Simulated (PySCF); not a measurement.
# triplet CHBrF2: levels of theory compared

We compute a comparison of 6 runs (UHF/STO-3G, UHF/3-21G, UB3LYP/6-31G*, U-wB97M-V/aug-cc-pVDZ, U-wB97X/aug-cc-pVDZ, USCS-MP2/aug-cc-pVDZ) of triplet CHBrF2. The job is set up through a Python script.

The results are computed with PySCF 2.14.0.

2 further runs of the same task are left out: 2 set aside as unsound or not needed.

**1. The structure to begin with**

The species is CHBrF2 (5 atoms), meant as a triplet with charge 0. As SMILES of the parent species, `FC(F)Br`. The coordinates come from a PBE0-D4/def2-TZVP relaxation. That shape belongs to the parent species and isn't relaxed for this state.

Bond lengths: F1–C2 1.332 Å, C2–F3 1.332 Å, C2–Br4 1.938 Å, C2–H5 1.090 Å. Angles: F1–C2–F3 108.5°, F1–C2–Br4 109.7°, F3–C2–Br4 109.7°, F1–C2–H5 110.3°, F3–C2–H5 110.3°, Br4–C2–H5 108.2°.

**2. The energy at UHF/STO-3G (run 1)**

Input file calc.py:

```python
from pyscf import gto

system = gto.M(
    atom='''
F    0.174340  -0.623850   1.201130
C    0.141760   0.019230   0.034970
F    0.707870  -0.753840  -0.890480
Br  -1.695370   0.389750  -0.456680
H    0.671400   0.968700   0.111060
''',
    max_memory=1860,
    spin=2,
    basis='sto-3g',
    verbose=3,
)

mf = system.UHF()
mf.conv_tol = 1e-10
mf.kernel()
if not mf.converged:
    mf = mf.newton().run(mf.mo_coeff, mf.mo_occ)

e_tot = mf.e_tot
print('E = %.10f Eh' % e_tot)
```

Run with:

```console
$ OMP_NUM_THREADS=1 python calc.py
```

Output:

```text
WARN: HOMO 0.038527352171619 >= LUMO -0.523611708346727

converged SCF energy = -2778.46745227887  <S^2> = 2.0041989  2S+1 = 3.0027979
E = -2778.4674522789 Eh
```

Run time: 1.1 s. Hardware: 1 thread of Arm Neoverse V1, shared host; peak memory 0.12 GiB.

**3. The energy at UHF/3-21G (run 2)**

Input file input.xyz:

```xyz
5
CHBrF2
F      0.174340    -0.623850     1.201130
C      0.141760     0.019230     0.034970
F      0.707870    -0.753840    -0.890480
Br    -1.695370     0.389750    -0.456680
H      0.671400     0.968700     0.111060
```

Input file calc.py:

```python
from pyscf import gto

molecule = gto.Mole()
molecule.atom = 'input.xyz'
molecule.spin = 2
molecule.max_memory = 1860
molecule.verbose = 4
molecule.basis = '3-21g'
molecule.charge = 0
molecule.build()

calc0 = molecule.UHF()
calc0.conv_tol = 1e-10
calc0.kernel()
if not calc0.converged:
    calc0 = calc0.newton().run(calc0.mo_coeff, calc0.mo_occ)

energy = calc0.e_tot
print('E(%s) = %.9f' % ('HF', energy))
```

Run with:

```console
$ OMP_NUM_THREADS=1 python calc.py
```

Output:

```text
PySCF version 2.14.0

[... 40 lines left out ...]
WARN: HOMO 0.0822038000395873 >= LUMO -0.397728122095182
[... 66 lines left out ...]
converged SCF energy = -2795.85442757811  <S^2> = 2.0061756  2S+1 = 3.0041143
E(HF) = -2795.854427578
```

Run time: 1.2 s. Hardware: 1 thread of Arm Neoverse V1, shared host; peak memory 0.12 GiB.

Runs 3 to 4 aren't shown in full; the table further down has their settings and results.

**4. A single-point energy at U-wB97X/aug-cc-pVDZ (run 5)**

Input file calc.py:

```python
from pyscf import gto, dft

mol = gto.Mole()
mol.atom = [
    ('F', (0.174340, -0.623850, 1.201130)),
    ('C', (0.141760, 0.019230, 0.034970)),
    ('F', (0.707870, -0.753840, -0.890480)),
    ('Br', (-1.695370, 0.389750, -0.456680)),
    ('H', (0.671400, 0.968700, 0.111060)),
]
mol.max_memory = 1860
mol.charge = 0
mol.basis = 'aug-cc-pvdz'
mol.verbose = 4
mol.spin = 2
mol.build()

mf = dft.UKS(mol)
mf.xc = 'wb97x'
mf.grids.level = 5
mf.conv_tol = 1e-10
mf.kernel()
if not mf.converged:
    mf = mf.newton().run(mf.mo_coeff, mf.mo_occ)

energy = mf.e_tot
print('E = %.10f Eh' % energy)
```

Run with:

```console
$ OMP_NUM_THREADS=1 python calc.py
```

Output:

```text
PySCF version 2.14.0

[... 53 lines left out ...]
WARN: HOMO 0.015752912878308 >= LUMO -0.369893131630129
[... 9 lines left out ...]
WARN: HOMO -0.197813440885191 >= LUMO -0.204595823581989
[... 66 lines left out ...]
converged SCF energy = -2812.29970572692  <S^2> = 2.0051998  2S+1 = 3.0034645
E = -2812.2997057269 Eh
```

It took 2 min on 1 thread of Arm Neoverse V1, shared host; peak memory 0.65 GiB.

**5. A single-point energy at USCS-MP2/aug-cc-pVDZ (run 6)**

Input file run.py:

```python
from pyscf import gto, scf, mp

molecule = gto.Mole()
molecule.atom = [
    ('F', (0.174340, -0.623850, 1.201130)),
    ('C', (0.141760, 0.019230, 0.034970)),
    ('F', (0.707870, -0.753840, -0.890480)),
    ('Br', (-1.695370, 0.389750, -0.456680)),
    ('H', (0.671400, 0.968700, 0.111060)),
]
molecule.verbose = 3
molecule.max_memory = 1860
molecule.basis = 'aug-cc-pvdz'
molecule.spin = 2
molecule.build()

calc0 = scf.UHF(molecule)
calc0.conv_tol = 1e-10
calc0.kernel()
if not calc0.converged:
    calc0 = calc0.newton().run(calc0.mo_coeff, calc0.mo_occ)

pt = mp.MP2(calc0, frozen=12).run()
etot = calc0.e_tot + 1.2 * pt.e_corr_os + pt.e_corr_ss / 3
print('Final energy', etot)
```

Run with:

```console
$ OMP_NUM_THREADS=1 python run.py
```

Output:

```text
WARN: HOMO 0.0381459326854747 >= LUMO -0.371628135679428

WARN: HOMO -0.204250040599678 >= LUMO -0.342852073659516

WARN: HOMO -0.154258167081794 >= LUMO -0.199930586450614

converged SCF energy = -2809.53037971885  <S^2> = 2.0171448  2S+1 = 3.0114082
E(UMP2) = -2810.19340583244  E_corr = -0.663026113597028
E(SCS-UMP2) = -2810.16631891548  E_corr = -0.635939196629938
Final energy -2810.166318915475
```

Wall time 11 s (1 thread of Arm Neoverse V1, shared host); peak memory 0.4 GiB.

**6. All runs side by side**

| run | level | integration grid | nlc grid | energy (Eh) | dipole moment (D) of the reference | HOMO energy (eV) | LUMO energy (eV) | wall time |
| --- | --- | --- | --- | --- | --- | --- | --- | --- |
| 1 | UHF/STO-3G | – | – | -2778.467452 | 2.40 | -2.31 | 1.43 | 1.1 s |
| 2 | UHF/3-21G | – | – | -2795.854428 | 2.53 | -6.05 | -1.98 | 1.2 s |
| 3 | UB3LYP/6-31G* (spherical functions) | 5 | – | -2812.022415 | 1.21 | -2.62 | – | 36 s |
| 4 | U-wB97M-V/aug-cc-pVDZ | 5 | 1 | -2812.120587 | 1.31 | -5.21 | -4.69 | 4 min |
| 5 | U-wB97X/aug-cc-pVDZ | 5 | – | -2812.299706 | 1.41 | -5.40 | -4.77 | 2 min |
| 6 | USCS-MP2/aug-cc-pVDZ | – | – | -2810.166319 | 1.66 | -6.39 | -2.19 | 11 s |

**7. Summary of results**

| quantity | value |
| --- | --- |
| run 6: total energy | -2810.16632 Eh |
| run 6: dipole moment (Hartree–Fock density) | 1.66 D |
| run 6: HOMO energy (Hartree–Fock orbitals) (highest over α and β) | -6.39 eV |
| run 6: LUMO energy (Hartree–Fock orbitals) (lowest over α and β) | -2.19 eV |
| run 6: correlation energy (12 core orbitals frozen) | -635.9 mEh |
| run 6: ⟨S²⟩ of the reference determinant | 2.017 |

**Reading.** Over runs 1, 2, 3, 4, 5 the dipole moment (its size) runs from 1.21 D (UB3LYP/6-31G*) to 2.53 D (UHF/3-21G). The two ends differ in method and basis. Totals of different functionals can't be ranked against each other. In run 1 the basis is minimal, so the values are rough. All runs together took 6.8 min, the longest 4 min.
